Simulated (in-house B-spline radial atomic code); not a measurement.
# Er¹⁵⁺: excited configurations

Aim: the energies of several excited configurations of Er¹⁵⁺ above a reference configuration, each from its own self-consistent run.

The numbers are computed with in-house B-spline radial atomic code version 1 (Dirac-Hartree-Fock, average of configuration, Fermi nucleus, basis-set limit), except any that are marked as measured or tabulated.

**1. The system**

| Property | Result |
| --- | --- |
| element | erbium (Z = 68) |
| charge | +15 |
| electrons | 53 |
| configuration | [Kr] 4d10 4f7 |
| Hamiltonian | Dirac-Coulomb |
| nucleus | Fermi, rms radius 5.252 fm |

The outer shells:

[Kr] 4d10 4f7
```
[Kr] core
4d [↑↓][↑↓][↑↓][↑↓][↑↓]
4f [↑ ][↑ ][↑ ][↑ ][↑ ][↑ ][↑ ]
```

The boxes draw the filling by Hund's rule, which heavy ions in jj coupling don't follow; these runs average over all states of the configuration.

The run's settings:

```ini
Z = 68
electrons = 53.0
configuration = [Kr] 4d10 4f7
hamiltonian = dirac
method = hf
spin_polarised = False
nucleus = fermi
rms_radius = 5.2516
mass_number = 166
atomic_mass = 165.930301067
speed_of_light = 137.035999084
```

From the earlier run of the reference: total energy -13018.620614 hartree. Levels, eight at most:

| orbital | occupation | energy (eV) | <r> (bohr) |
| --- | --- | --- | --- |
| 3d5/2 | 6 | -1776.79 | 0.2051 |
| 4s1/2 | 2 | -793.68 | 0.5024 |
| 4p1/2 | 2 | -705.78 | 0.5097 |
| 4p3/2 | 4 | -659.40 | 0.5363 |
| 4d3/2 | 4 | -512.60 | 0.5538 |
| 4d5/2 | 6 | -503.79 | 0.5630 |
| 4f5/2 | 3 | -329.39 | 0.5983 |
| 4f7/2 | 4 | -327.88 | 0.6028 |

**2. Run with [Kr] 4d9 4f7 8d1**

Changes to the settings of step 1:

```diff
@@ -2,3 +2,3 @@
 electrons = 53.0
-configuration = [Kr] 4d10 4f7
+configuration = [Kr] 4d9 4f7 8d1
 hamiltonian = dirac
```

Main fields of the result record, rounded:

```text
{
  "status": "converged",
  "iterations": 10,
  "energy [hartree]": {"total": -13002.777563, "kinetic": 14353.5686311, "nuclear": -31468.1606278, "coulomb": 4368.79105727, "exact_exchange": -256.976623618},
  "breit [hartree]": {"gaunt": 14.26302, "retardation": -1.503756, "frequency_dependence": -0.2156416},
  "qed [hartree]": {"self_energy": 10.1591, "uehling": -1.741463, "wichmann_kroll": 0.06065961},
  "recoil [hartree]": 0.0273515,
  "total_with_corrections [hartree]": -12981.7282938,
  "orbitals [hartree, bohr; first row names the columns]": [
    ["name", "occ", "eps", "<r>"],
    ["1s1/2", 2.0, -2138.9346, 0.020368],
    ["2s1/2", 2.0, -375.22501, 0.085821],
    ["2p1/2", 2.0, -357.22823, 0.071549],
    ["2p3/2", 4.0, -323.4469, 0.078782],
    ["3s1/2", 2.0, -96.51147, 0.22406],
    ["3p1/2", 2.0, -88.631136, 0.21414],
    ["3p3/2", 4.0, -81.397406, 0.22754],
    ["3d3/2", 4.0, -68.114339, 0.20107],
    ["3d5/2", 6.0, -66.552862, 0.20525],
    ["4s1/2", 2.0, -30.21996, 0.5003],
    ["4p1/2", 2.0, -26.964642, 0.50709],
    ["4p3/2", 4.0, -25.240589, 0.53322],
    ["4d3/2", 3.6, -19.887771, 0.54831],
    ["4d5/2", 5.4, -19.558796, 0.55715],
    ["4f5/2", 3.0, -13.107708, 0.58435],
    ["4f7/2", 4.0, -13.049652, 0.58853],
    ["8d3/2", 0.4, -2.691324, 4.2975],
    ["8d5/2", 0.6, -2.6786901, 4.3185]
  ],
  "sum_r [bohr^k]": {"-1": 462.7845, "1": 22.04041, "2": 30.21039},
  "energy_minus_base [hartree]": 15.8430514,
  "energy_minus_base_with_corrections [hartree]": 15.8343237
}
```

It took 2.2 s on 1 thread, shared host.

energy_minus_base is the energy less that of the reference run.

Radial density 4πr²n(r) and radial functions P(r) = rR(r):

| r (bohr) | 4πr²n | 4d5/2 | 4f7/2 | 8d5/2 |
| --- | --- | --- | --- | --- |
| 0.00235 | 19.81 | 0.0001 | 0.0000 | 0.0000 |
| 0.00372 | 36.52 | 0.0004 | 0.0000 | 0.0001 |
| 0.00591 | 60.64 | 0.0013 | 0.0000 | 0.0003 |
| 0.00938 | 85.05 | 0.0049 | 0.0000 | 0.0010 |
| 0.0149 | 94.08 | 0.0170 | 0.0002 | 0.0035 |
| 0.0236 | 84.58 | 0.0549 | 0.0012 | 0.0112 |
| 0.0374 | 92.71 | 0.1594 | 0.0062 | 0.0325 |
| 0.0594 | 121.2 | 0.3930 | 0.0284 | 0.0796 |
| 0.0943 | 99.74 | 0.7373 | 0.1100 | 0.1463 |
| 0.150 | 103.8 | 0.8427 | 0.3441 | 0.1539 |
| 0.237 | 82.67 | 0.1096 | 0.7925 | -0.0187 |
| 0.376 | 50.16 | -1.1672 | 1.2647 | -0.2321 |
| 0.597 | 45.05 | -1.4057 | 1.2526 | -0.0048 |
| 0.948 | 7.189 | -0.5558 | 0.6710 | 0.3130 |
| 1.50 | 0.2670 | -0.0590 | 0.1416 | -0.3044 |
| 2.39 | 0.06176 | -0.0008 | 0.0059 | 0.2412 |
| 3.78 | 0.04745 | 0.0000 | 0.0000 | -0.2099 |
| 6.00 | 0.1453 | 0.0000 | 0.0000 | -0.3842 |
| 9.53 | 2.840e-05 | 0.0000 | 0.0000 | -0.0054 |
| 15.1 | 4.188e-09 | 0.0000 | 0.0000 | 0.0001 |

Clear maxima of the radial density (full grid of the record): 0.015, 0.059, 0.19, 0.47, 3.0, 4.8 bohr.

X-ray form factor of the spherical density:

| sinθ/λ (1/Å) | f (electrons) |
| --- | --- |
| 0 | 53.000 |
| 0.1 | 51.454 |
| 0.2 | 49.398 |
| 0.3 | 46.340 |
| 0.4 | 42.669 |
| 0.6 | 34.676 |
| 0.8 | 27.705 |
| 1 | 22.608 |
| 1.4 | 17.000 |
| 1.8 | 13.938 |
| 2.5 | 9.611 |
| 4 | 5.175 |
| 6 | 3.404 |

**3. [Kr] 4d10 4f6 6g1**

Changes to the settings of step 2:

```diff
@@ -2,3 +2,3 @@
 electrons = 53.0
-configuration = [Kr] 4d9 4f7 8d1
+configuration = [Kr] 4d10 4f6 6g1
 hamiltonian = dirac
```

Main fields:

```text
{
  "status": "converged",
  "iterations": 10,
  "energy [hartree]": {"total": -13010.2978047, "kinetic": 14361.3263251, "nuclear": -31495.8484649, "coulomb": 4382.64229638, "exact_exchange": -258.417961307},
  "breit [hartree]": {"gaunt": 14.27723, "retardation": -1.505837, "frequency_dependence": -0.2156264},
  "qed [hartree]": {"self_energy": 10.15876, "uehling": -1.741376, "wichmann_kroll": 0.06065658},
  "recoil [hartree]": 0.0273615,
  "total_with_corrections [hartree]": -12989.2366338,
  "orbitals [hartree, bohr; first row names the columns]": [
    ["name", "occ", "eps", "<r>"],
    ["1s1/2", 2.0, -2138.5222, 0.020368],
    ["2s1/2", 2.0, -374.86172, 0.085832],
    ["2p1/2", 2.0, -356.8517, 0.071559],
    ["2p3/2", 4.0, -323.0782, 0.078795],
    ["3s1/2", 2.0, -96.286072, 0.22413],
    ["3p1/2", 2.0, -88.397129, 0.21422],
    ["3p3/2", 4.0, -81.16992, 0.22763],
    ["3d3/2", 4.0, -67.870793, 0.2009],
    ["3d5/2", 6.0, -66.312067, 0.20507],
    ["4s1/2", 2.0, -30.054293, 0.50038],
    ["4p1/2", 2.0, -26.812351, 0.50717],
    ["4p3/2", 4.0, -25.087583, 0.53327],
    ["4d3/2", 4.0, -19.664913, 0.54895],
    ["4d5/2", 6.0, -19.33522, 0.55785],
    ["4f5/2", 2.5714, -12.947175, 0.58465],
    ["4f7/2", 3.4286, -12.889144, 0.58886],
    ["6g7/2", 0.44444, -3.6489275, 2.6253],
    ["6g9/2", 0.55556, -3.649125, 2.6252]
  ],
  "sum_r [bohr^k]": {"-1": 463.1917, "1": 20.33053, "2": 17.23454},
  "energy_minus_base [hartree]": 8.32280973,
  "energy_minus_base_with_corrections [hartree]": 8.3259837
}
```

Wall time 2.4 s (1 thread, shared host).

**4. Run with [Kr] 4d10 4f6 5g1**

Changes to the settings of step 3:

```diff
@@ -2,3 +2,3 @@
 electrons = 53.0
-configuration = [Kr] 4d10 4f6 6g1
+configuration = [Kr] 4d10 4f6 5g1
 hamiltonian = dirac
```

Main fields:

```text
{
  "status": "converged",
  "iterations": 10,
  "energy [hartree]": {"total": -13011.8783731, "kinetic": 14362.9085599, "nuclear": -31509.4192898, "coulomb": 4393.05711946, "exact_exchange": -258.424762715},
  "breit [hartree]": {"gaunt": 14.27724, "retardation": -1.50584, "frequency_dependence": -0.2156267},
  "qed [hartree]": {"self_energy": 10.15876, "uehling": -1.741377, "wichmann_kroll": 0.06065661},
  "recoil [hartree]": 0.02736549,
  "total_with_corrections [hartree]": -12990.8171882,
  "orbitals [hartree, bohr; first row names the columns]": [
    ["name", "occ", "eps", "<r>"],
    ["1s1/2", 2.0, -2138.3227, 0.020368],
    ["2s1/2", 2.0, -374.66227, 0.085832],
    ["2p1/2", 2.0, -356.65224, 0.071559],
    ["2p3/2", 4.0, -322.87874, 0.078795],
    ["3s1/2", 2.0, -96.086418, 0.22413],
    ["3p1/2", 2.0, -88.197489, 0.21422],
    ["3p3/2", 4.0, -80.970227, 0.22763],
    ["3d3/2", 4.0, -67.671153, 0.20089],
    ["3d5/2", 6.0, -66.11241, 0.20506],
    ["4s1/2", 2.0, -29.853169, 0.50038],
    ["4p1/2", 2.0, -26.61123, 0.50717],
    ["4p3/2", 4.0, -24.886395, 0.53328],
    ["4d3/2", 4.0, -19.463911, 0.54899],
    ["4d5/2", 6.0, -19.134224, 0.5579],
    ["4f5/2", 2.5714, -12.747067, 0.58501],
    ["4f7/2", 3.4286, -12.689076, 0.58924],
    ["5g7/2", 0.44444, -5.2296497, 1.6326],
    ["5g9/2", 0.55556, -5.230011, 1.6323]
  ],
  "sum_r [bohr^k]": {"-1": 463.3912, "1": 19.34041, "2": 12.33819},
  "energy_minus_base [hartree]": 6.74224136,
  "energy_minus_base_with_corrections [hartree]": 6.74542925
}
```

Wall time 2.1 s (1 thread, shared host).

**5. [Kr] 4d9 4f8**

Changes to the settings of step 4:

```diff
@@ -2,3 +2,3 @@
 electrons = 53.0
-configuration = [Kr] 4d10 4f6 5g1
+configuration = [Kr] 4d9 4f8
 hamiltonian = dirac
```

Main fields:

```text
{
  "status": "converged",
  "iterations": 10,
  "energy [hartree]": {"total": -13012.0611432, "kinetic": 14362.4953509, "nuclear": -31542.7041413, "coulomb": 4426.7408893, "exact_exchange": -258.593242066},
  "breit [hartree]": {"gaunt": 14.25994, "retardation": -1.503313, "frequency_dependence": -0.2155437},
  "qed [hartree]": {"self_energy": 10.15826, "uehling": -1.741372, "wichmann_kroll": 0.06065642},
  "recoil [hartree]": 0.027344,
  "total_with_corrections [hartree]": -12991.0151653,
  "orbitals [hartree, bohr; first row names the columns]": [
    ["name", "occ", "eps", "<r>"],
    ["1s1/2", 2.0, -2137.8312, 0.020368],
    ["2s1/2", 2.0, -374.08942, 0.085817],
    ["2p1/2", 2.0, -356.0996, 0.071545],
    ["2p3/2", 4.0, -322.31431, 0.078778],
    ["3s1/2", 2.0, -95.337895, 0.22408],
    ["3p1/2", 2.0, -87.460356, 0.21416],
    ["3p3/2", 4.0, -80.227071, 0.22758],
    ["3d3/2", 4.0, -66.949283, 0.20111],
    ["3d5/2", 6.0, -65.387151, 0.2053],
    ["4s1/2", 2.0, -29.170684, 0.50229],
    ["4p1/2", 2.0, -25.926817, 0.50957],
    ["4p3/2", 4.0, -24.2226, 0.53621],
    ["4d3/2", 3.6, -18.89689, 0.55313],
    ["4d5/2", 5.4, -18.573724, 0.56225],
    ["4f5/2", 3.4286, -12.10414, 0.59807],
    ["4f7/2", 4.5714, -12.048494, 0.60255]
  ],
  "sum_r [bohr^k]": {"-1": 463.8807, "1": 18.49468, "2": 10.10048},
  "energy_minus_base [hartree]": 6.55947128,
  "energy_minus_base_with_corrections [hartree]": 6.54745214
}
```

It took 1.5 s on 1 thread, shared host.

**6. Configuration [Kr] 4d9 4f7 6s1**

Changes to the settings of step 5:

```diff
@@ -2,3 +2,3 @@
 electrons = 53.0
-configuration = [Kr] 4d9 4f8
+configuration = [Kr] 4d9 4f7 6s1
 hamiltonian = dirac
```

Main fields:

```text
{
  "status": "converged",
  "iterations": 10,
  "energy [hartree]": {"total": -13007.0105116, "kinetic": 14358.4028179, "nuclear": -31495.5074745, "coulomb": 4387.15033409, "exact_exchange": -257.056189155},
  "breit [hartree]": {"gaunt": 14.26604, "retardation": -1.504041, "frequency_dependence": -0.2155871},
  "qed [hartree]": {"self_energy": 10.16247, "uehling": -1.742011, "wichmann_kroll": 0.06067823},
  "recoil [hartree]": 0.02736515,
  "total_with_corrections [hartree]": -12985.9555966,
  "orbitals [hartree, bohr; first row names the columns]": [
    ["name", "occ", "eps", "<r>"],
    ["1s1/2", 2.0, -2138.5556, 0.020368],
    ["2s1/2", 2.0, -374.86251, 0.085821],
    ["2p1/2", 2.0, -356.86086, 0.07155],
    ["2p3/2", 4.0, -323.08058, 0.078783],
    ["3s1/2", 2.0, -96.159813, 0.22406],
    ["3p1/2", 2.0, -88.275128, 0.21415],
    ["3p3/2", 4.0, -81.041953, 0.22755],
    ["3d3/2", 4.0, -67.756413, 0.20108],
    ["3d5/2", 6.0, -66.195128, 0.20527],
    ["4s1/2", 2.0, -29.883107, 0.50029],
    ["4p1/2", 2.0, -26.622087, 0.50726],
    ["4p3/2", 4.0, -24.8994, 0.53346],
    ["4d3/2", 3.6, -19.545661, 0.54872],
    ["4d5/2", 5.4, -19.217169, 0.55758],
    ["4f5/2", 3.0, -12.7672, 0.58546],
    ["4f7/2", 4.0, -12.709369, 0.58967],
    ["6s1/2", 1.0, -6.9178527, 1.7613]
  ],
  "sum_r [bohr^k]": {"-1": 463.1867, "1": 19.50474, "2": 12.90203},
  "energy_minus_base [hartree]": 11.6101028,
  "energy_minus_base_with_corrections [hartree]": 11.6070209
}
```

Run time: 2 s. Hardware: 1 thread, shared host.

**7. Energies above the reference**

| net move | configuration | energy above the reference (eV) | with Breit, QED, recoil (eV) | largest <r> (bohr) |
| --- | --- | --- | --- | --- |
| 4d → 4f | [Kr] 4d9 4f8 | 178.49 | 178.17 | 0.603 |
| 4f → 5g | [Kr] 4d10 4f6 5g1 | 183.47 | 183.55 | 1.63 |
| 4f → 6g | [Kr] 4d10 4f6 6g1 | 226.48 | 226.56 | 2.63 |
| 4d → 6s | [Kr] 4d9 4f7 6s1 | 315.93 | 315.84 | 1.76 |
| 4d → 8d | [Kr] 4d9 4f7 8d1 | 431.11 | 430.87 | 4.32 |

Quantum defects of the promoted electron, δ = n − ζ/√(−2ε) with ζ = 16 and ε its orbital energy in hartree:

| promotion | δ |
| --- | --- |
| 4f → 5g | 0.053 |
| 4f → 6g | 0.077 |
| 4d → 6s | 1.699 |
| 4d → 8d | 1.094 |

**Reading.** At the bottom stands 4d → 4f (178.49 eV), at the top 4d → 8d (431.11 eV). 1 of them lies more than 2 % above the ionisation threshold that Koopmans' theorem gives (327.88 eV), where such states can decay by emitting an electron. Two partly filled shells share a symmetry and can mix in the average, which may lower the energy, for: 4d → 8d. These are averages over configurations, without correlation, not spectroscopic levels.
